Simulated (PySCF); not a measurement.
# C₆H₉NOS: vibronic structure

Wanted: vibronic structure for C₆H₉NOS (`O=CNC1=CSCCC1`).

Programs: PySCF 2.14.0, with routines of our own; each step states its level. All values are computed. Atoms count from 0.

## 1. The starting structure

18 atoms, charge 0, multiplicity 1; geometry from: GFN2-xTB.

## 2. Vibronic structure: TDDFT CAM-B3LYP/def2-SV(P)

The job: settings as JSON, then the geometry in Å.

```
{"job": {"kind": "vib", "xc": "CAM-B3LYP", "basis": "def2-SV(P)", "tda": false}, "charge": 0, "multiplicity": 1}
O      2.647351     1.421848    -0.935787
C      2.839468     0.523119    -0.157043
N      1.924249    -0.321762     0.374709
C      0.537692    -0.378694     0.138505
C     -0.135890    -1.422378     0.631065
S     -1.839454    -1.748505     0.435511
C     -2.261515    -0.479852    -0.800078
C     -1.585276     0.833807    -0.456251
C     -0.073139     0.747330    -0.639859
H      3.850278     0.284107     0.227980
H      2.271211    -1.050481     0.982988
H      0.349571    -2.187396     1.217277
H     -3.347336    -0.395939    -0.776605
H     -1.948578    -0.845917    -1.778055
H     -1.817616     1.095875     0.578231
H     -1.978162     1.621359    -1.102098
H      0.172504     0.626540    -1.699031
H      0.385883     1.683256    -0.319765
```

With the program's defaults for keys left out, this is: TDDFT CAM-B3LYP/def2-SV(P) vertical-gradient vibronic structure (displaced harmonic oscillators, Condon), gas phase.

On the command line:

```console
$ OMP_NUM_THREADS=1 python excited_run.py task.json out
```

The driver reads the jobs from task.json and runs them one after another.

Standard output:

```text
final grid: 69944 points
cycle   1  E = -761.4586207456  dE =  1.826e+00  |g| = 8.685e-01  |ddm| = 4.635e+00
cycle   2  E = -761.1513983070  dE =  3.072e-01  |g| = 1.562e+00  |ddm| = 2.515e+00
cycle   3  E = -761.6248270149  dE = -4.734e-01  |g| = 8.914e-02  |ddm| = 1.706e+00
cycle   4  E = -761.6261797177  dE = -1.353e-03  |g| = 6.000e-02  |ddm| = 1.472e-01
cycle   5  E = -761.6269259436  dE = -7.462e-04  |g| = 9.062e-03  |ddm| = 5.377e-02
cycle   6  E = -761.6269497720  dE = -2.383e-05  |g| = 3.995e-03  |ddm| = 1.741e-02
cycle   7  E = -761.6269543484  dE = -4.576e-06  |g| = 1.261e-03  |ddm| = 7.004e-03
cycle   8  E = -761.6269549144  dE = -5.660e-07  |g| = 4.716e-04  |ddm| = 3.106e-03
cycle   9  E = -761.6269549792  dE = -6.480e-08  |g| = 1.905e-04  |ddm| = 8.871e-04
cycle  10  E = -761.6269549886  dE = -9.457e-09  |g| = 5.641e-05  |ddm| = 3.664e-04
cycle  11  E = -761.6269549896  dE = -1.018e-09  |g| = 1.606e-05  |ddm| = 1.062e-04
cycle  12  E = -761.6269549897  dE = -7.685e-11  |g| = 5.933e-06  |ddm| = 3.929e-05
converged SCF energy = -761.6269549897

Singlet excitations (eV, f): 5.195 (0.3271)  5.554 (0.0015)  5.749 (0.0899)  5.949 (0.0084)  6.664 (0.0294)  6.936 (0.0090)

State S1  5.1946 eV  f = 0.32715  H->L 0.86
  relaxed dipole 3.251 D, largest gradient of the excitation energy 0.0862 Eh/bohr
  mode    cm-1        S   lambda/meV  Raman
   38   1661.0    1.0148     209.0   1.000
    6    310.9    3.1672     122.1   0.109
    4    193.5    4.5370     108.8   0.061
    9    403.6    0.9540      47.7   0.056
    2     86.1    3.6990      39.5   0.010
   10    460.0    0.4474      25.5   0.034
   27   1196.8    0.1518      22.5   0.078
    5    257.1    0.7056      22.5   0.017
    7    311.4    0.5271      20.3   0.018
   30   1276.8    0.1101      17.4   0.064
   11    534.7    0.2484      16.5   0.025
   13    688.3    0.1923      16.4   0.033
  reorganisation energy 0.7292 eV, total S 16.270, 0-0 4.4654 eV
  absorption maximum 5.135 eV, width 0.676 eV

State S3  5.7487 eV  f = 0.08993  H->L+1 0.41, H->L+4 0.15, H->L+3 0.14
  relaxed dipole 1.289 D, largest gradient of the excitation energy 0.0584 Eh/bohr
  mode    cm-1        S   lambda/meV  Raman
    6    310.9    3.9781     153.4   0.461
    2     86.1   12.0729     128.9   0.107
   13    688.3    1.4116     120.5   0.802
    4    193.5    4.2029     100.8   0.189
    5    257.1    2.7836      88.7   0.221
   38   1661.0    0.3022      62.2   1.000
    8    352.4    1.3720      59.9   0.204
   29   1261.9    0.2043      32.0   0.390
   16    809.9    0.2469      24.8   0.194
   14    753.9    0.2251      21.0   0.153
   48   3419.3    0.0464      19.7   0.650
   30   1276.8    0.0835      13.2   0.163
  reorganisation energy 0.9202 eV, total S 28.090, 0-0 4.8285 eV

State S5  6.6641 eV  f = 0.02936  H->L+2 0.52, H->L+3 0.31
  relaxed dipole 6.014 D, largest gradient of the excitation energy 0.0847 Eh/bohr
  mode    cm-1        S   lambda/meV  Raman
   38   1661.0    0.5577     114.9   1.000
   33   1399.4    0.5535      96.0   0.704
   27   1196.8    0.5186      77.0   0.483
    4    193.5    2.0126      48.3   0.049
    5    257.1    1.1358      36.2   0.049
   30   1276.8    0.1897      30.0   0.201
   24   1117.1    0.2067      28.6   0.168
    3    181.4    1.2488      28.1   0.027
   20    928.3    0.1607      18.5   0.090
   36   1461.9    0.0932      16.9   0.129
   19    913.3    0.1160      13.1   0.063
   25   1132.7    0.0923      13.0   0.077
  reorganisation energy 0.6024 eV, total S 8.589, 0-0 6.0618 eV
  absorption maximum 6.586 eV, width 0.694 eV

State T1  3.4446 eV  f = 0.00000  H->L 0.83
  relaxed dipole 2.850 D, largest gradient of the excitation energy 0.1298 Eh/bohr
  mode    cm-1        S   lambda/meV  Raman
   38   1661.0    2.6201     539.6   1.000
    9    403.6    0.5350      26.8   0.012
   27   1196.8    0.1517      22.5   0.030
   30   1276.8    0.1146      18.1   0.026
   20    928.3    0.1570      18.1   0.019
   21    986.0    0.1258      15.4   0.017
   11    534.7    0.1320       8.8   0.005
   14    753.9    0.0817       7.6   0.006
   36   1461.9    0.0327       5.9   0.010
   10    460.0    0.0942       5.4   0.003
    2     86.1    0.4940       5.3   0.001
   25   1132.7    0.0319       4.5   0.006
  reorganisation energy 0.7145 eV, total S 5.045, 0-0 2.7301 eV
  absorption maximum 3.358 eV, width 0.750 eV
```

Run time: 1.8 min. Hardware: 1 thread of Arm Neoverse N1, shared host; peak memory 0.94 GiB.

Orbitals, density, ELF and potential are computed afterwards from the orbital file.

Frontier orbitals at CAM-B3LYP/def2-SV(P), with the share of their density that lies nearest to each atom:

```csv
orbital,energy (eV),lies on
HOMO,-6.71,"S5 41 %; C3, C4 about 16 % each; N2 9 %"
LUMO,1.14,"C1, C3, C4 about 19 % each; O0 14 %; S5 6 %"
```

ELF in a plane through or near 12 of the atoms.

Values, 10 rows by 14 columns:
```
0.00 0.00 0.00 0.00 0.00 0.00 0.00 0.00 0.00 0.00 0.00 0.00 0.00 0.00
0.00 0.00 0.00 0.00 0.00 0.00 0.04 0.00 0.01 0.06 0.00 0.00 0.00 0.00
0.00 0.00 0.00 0.00 0.00 0.14 1.00 0.53 0.51 0.91 0.51 0.00 0.00 0.00
0.00 0.00 0.00 0.02 0.98 0.11 0.76 0.19 0.33 0.39 0.38 0.00 0.00 0.00
0.00 0.01 0.73 0.15 0.58 0.53 0.25 0.66 0.23 0.85 0.75 0.89 0.00 0.00
0.00 0.07 1.00 0.99 0.22 0.39 0.82 0.70 0.52 0.85 0.95 0.99 0.01 0.00
0.00 0.00 0.01 0.28 0.65 0.51 0.64 0.46 0.54 0.88 0.03 0.00 0.00 0.00
0.00 0.00 0.00 0.62 0.83 0.46 0.10 0.07 0.24 0.99 0.33 0.00 0.00 0.00
0.00 0.00 0.00 0.00 0.00 0.00 0.00 0.00 0.00 0.00 0.00 0.00 0.00 0.00
0.00 0.00 0.00 0.00 0.00 0.00 0.00 0.00 0.00 0.00 0.00 0.00 0.00 0.00
```
The map spans 13.0 Å across and 10.4 Å up, centred on the molecule. Atoms in the plane (x, y in Å): O0 (-2.6, -1.7), C1 (-2.8, -0.5), N2 (-2.0, 0.5), C3 (-0.6, 0.5), C4 (0.1, 1.7), S5 (1.8, 1.9), C6 (2.3, 0.2), C8 (0.1, -0.9), H9 (-3.9, -0.1), H10 (-2.4, 1.4), H11 (-0.4, 2.6), H12 (3.4, 0.2).

log10 of the density (e/Å³) in the same plane.

Ten even steps from '0' (-4.0) to '9' (1.9):
```
0000000000000000000000000000
0000000000000000000000000000
0000000000012221222210000000
0000000001234433444332000000
0000000112345654555543100000
0000001334456666677643200000
0000012455456776798653200000
0001223566656776677654320000
0012344567767765566665431000
0023566677777765567776532000
0023567777666766667666431000
0023456776556787666554321000
0012345777556666666543210000
0000235677545555566532000000
0000134565544443455431000000
0000013444322222233211000000
0000000111100000111100000000
0000000000000000000000000000
0000000000000000000000000000
0000000000000000000000000000
```
The map spans 13.0 Å across and 10.4 Å up, centred on the molecule. Atoms in the plane (x, y in Å): O0 (-2.6, -1.7), C1 (-2.8, -0.5), N2 (-2.0, 0.5), C3 (-0.6, 0.5), C4 (0.1, 1.7), S5 (1.8, 1.9), C6 (2.3, 0.2), C8 (0.1, -0.9), H9 (-3.9, -0.1), H10 (-2.4, 1.4), H11 (-0.4, 2.6), H12 (3.4, 0.2).

On the surface of density 0.002 e/bohr³ the electrostatic potential runs from -1.78 V near O0 to 2.12 V near H10.

## 3. Vibronic structure: TDDFT CAM-B3LYP/def2-SV(P)

The job, as its differences from that of step 2:

```diff
@@ -1,2 +1,2 @@
-{"job": {"kind": "vib", "xc": "CAM-B3LYP", "basis": "def2-SV(P)", "tda": false}, "charge": 0, "multiplicity": 1}
+{"job": {"kind": "vib", "xc": "CAM-B3LYP", "basis": "def2-SV(P)", "tda": false, "nstates": 2}, "charge": 0, "multiplicity": 1}
 O      2.647351     1.421848    -0.935787
```

With the program's defaults for keys left out, this is: TDDFT CAM-B3LYP/def2-SV(P) vertical-gradient vibronic structure (displaced harmonic oscillators, Condon), gas phase.

Standard output:

```text
final grid: 69944 points
cycle   1  E = -761.4586207456  dE =  1.826e+00  |g| = 8.685e-01  |ddm| = 4.635e+00
cycle   2  E = -761.1513983070  dE =  3.072e-01  |g| = 1.562e+00  |ddm| = 2.515e+00
cycle   3  E = -761.6248270149  dE = -4.734e-01  |g| = 8.914e-02  |ddm| = 1.706e+00
cycle   4  E = -761.6261797177  dE = -1.353e-03  |g| = 6.000e-02  |ddm| = 1.472e-01
cycle   5  E = -761.6269259436  dE = -7.462e-04  |g| = 9.062e-03  |ddm| = 5.377e-02
cycle   6  E = -761.6269497720  dE = -2.383e-05  |g| = 3.995e-03  |ddm| = 1.741e-02
cycle   7  E = -761.6269543484  dE = -4.576e-06  |g| = 1.261e-03  |ddm| = 7.004e-03
cycle   8  E = -761.6269549144  dE = -5.660e-07  |g| = 4.716e-04  |ddm| = 3.106e-03
cycle   9  E = -761.6269549792  dE = -6.480e-08  |g| = 1.905e-04  |ddm| = 8.871e-04
cycle  10  E = -761.6269549886  dE = -9.457e-09  |g| = 5.641e-05  |ddm| = 3.664e-04
cycle  11  E = -761.6269549896  dE = -1.018e-09  |g| = 1.606e-05  |ddm| = 1.062e-04
cycle  12  E = -761.6269549897  dE = -7.685e-11  |g| = 5.933e-06  |ddm| = 3.929e-05
converged SCF energy = -761.6269549897

Singlet excitations (eV, f): 5.195 (0.3271)  5.554 (0.0015)

State S1  5.1946 eV  f = 0.32715  H->L 0.86
  relaxed dipole 3.251 D, largest gradient of the excitation energy 0.0862 Eh/bohr
  mode    cm-1        S   lambda/meV  Raman
   38   1661.0    1.0148     209.0   1.000
    6    310.9    3.1673     122.1   0.109
    4    193.5    4.5366     108.8   0.061
    9    403.6    0.9539      47.7   0.056
    2     86.1    3.6998      39.5   0.010
   10    460.0    0.4474      25.5   0.034
   27   1196.8    0.1518      22.5   0.078
    5    257.1    0.7056      22.5   0.017
    7    311.4    0.5271      20.4   0.018
   30   1276.8    0.1101      17.4   0.064
   11    534.7    0.2484      16.5   0.025
   13    688.3    0.1923      16.4   0.033
  reorganisation energy 0.7292 eV, total S 16.270, 0-0 4.4654 eV
  absorption maximum 5.135 eV, width 0.676 eV

State T1  3.4446 eV  f = 0.00000  H->L 0.83
  relaxed dipole 2.850 D, largest gradient of the excitation energy 0.1298 Eh/bohr
  mode    cm-1        S   lambda/meV  Raman
   38   1661.0    2.6202     539.6   1.000
    9    403.6    0.5350      26.8   0.012
   27   1196.8    0.1517      22.5   0.030
   30   1276.8    0.1146      18.1   0.026
   20    928.3    0.1570      18.1   0.019
   21    986.0    0.1258      15.4   0.017
   11    534.7    0.1320       8.8   0.005
   14    753.9    0.0817       7.6   0.006
   36   1461.9    0.0327       5.9   0.010
   10    460.0    0.0942       5.4   0.003
    2     86.1    0.4939       5.3   0.001
   25   1132.7    0.0319       4.5   0.006
  reorganisation energy 0.7145 eV, total S 5.045, 0-0 2.7301 eV
  absorption maximum 3.358 eV, width 0.750 eV
```

It took 64 s on 1 thread of Arm Neoverse N1, shared host; peak memory 1 GiB.

## 4. Outcome

```
                                                                                            quantity                      value
S1: vertical, reorganisation, 0-0, total S (step 2, TDDFT CAM-B3LYP/def2-SV(P), modes from GFN2-xTB)  5.19, 0.73, 4.47 eV; 16.3
S3: vertical, reorganisation, 0-0, total S (step 2, TDDFT CAM-B3LYP/def2-SV(P), modes from GFN2-xTB)  5.75, 0.92, 4.83 eV; 28.1
S5: vertical, reorganisation, 0-0, total S (step 2, TDDFT CAM-B3LYP/def2-SV(P), modes from GFN2-xTB)   6.66, 0.60, 6.06 eV; 8.6
                                                               surface potential, least and greatest         -1.78 V and 2.12 V
S1: vertical, reorganisation, 0-0, total S (step 3, TDDFT CAM-B3LYP/def2-SV(P), modes from GFN2-xTB)  5.19, 0.73, 4.47 eV; 16.3
  T1: vertical, reorganisation, 0-0, total S (step 3, TDA CAM-B3LYP/def2-SV(P), modes from GFN2-xTB)   3.44, 0.71, 2.73 eV; 5.0
```

In words: Where the total S runs above about 15, soft modes carry it and the harmonic 0-0 value is unusable. The vibronic model keeps the ground-state modes (from xTB) and shifts them along the gradient alone, so it can miss much of the relaxation that a full optimisation finds.
